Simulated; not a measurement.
# BeNi: the cost of one run

Program: an electronic-structure code. Level of theory: DFT PBE, scalar-relativistic, plane waves, PAW. These are calculated values, not measurements.

2 further runs of the same task are left out: 1 that didn't finish, 1 set aside as unsound or not needed.

## Step 1: The system as given

It takes space group Pm-3m (No. 221, cubic). Conventional cell: a = 2.611 Å, b = 2.611 Å, c = 2.611 Å, α = 90.00°, β = 90.00°, γ = 90.00°. Be (site symmetry m-3m) is surrounded by 8 Ni at 2.26 Å. Ni (site symmetry m-3m) is surrounded by 8 Be at 2.26 Å.

As a file:

```
CELL_PARAMETERS angstrom
2.61111 0.00000 0.00000
0.00000 2.61111 0.00000
0.00000 0.00000 2.61111
ATOMIC_POSITIONS crystal
Be 0.00000 0.00000 0.00000
Ni 0.50000 0.50000 0.50000
```

It goes back to an entry of the Materials Project, which need not be the stable form.

It is the result of an earlier relaxation at this level (volume 8.90 Å³/atom; gap on the mesh: none (metal)).

## Step 2: The reference: the undisturbed cell on the scan's mesh

The input, input.yaml:

```yaml
crystal:
  lattice:
    - [2.6111138013, 0.0, 0.0]
    - [0.0, 2.6111138013, 0.0]
    - [0.0, 0.0, 2.6111138013]
  atoms:
    - { symbol: Be, position: [0.0, 0.0, 0.0] }
    - { symbol: Ni, position: [0.5, 0.5, 0.5] }
basis:
  ecutwfc: 420
kpoints:
  mp_grid: { grid: [14, 14, 14] }
hamiltonian:
  xc: pbe
scf:
  occupations: { method: gaussian, width: 0.15 }
output:
  forces: true
  stress: true
  eigenvalues: true
  write_density: true
  write_potential: true
  elf: true
  volumetric_format: npy
```

Launch:

```bash
$ dft run input.yaml --threads 1 --pin off --max-ram 2560MiB --backend cpu --events-out ev --progress --plain --runs-dir out
```

What time and memory should one allow on 1 thread of Arm Neoverse V1, shared host?

About 2.7 s, with a peak of 0.3 GiB.
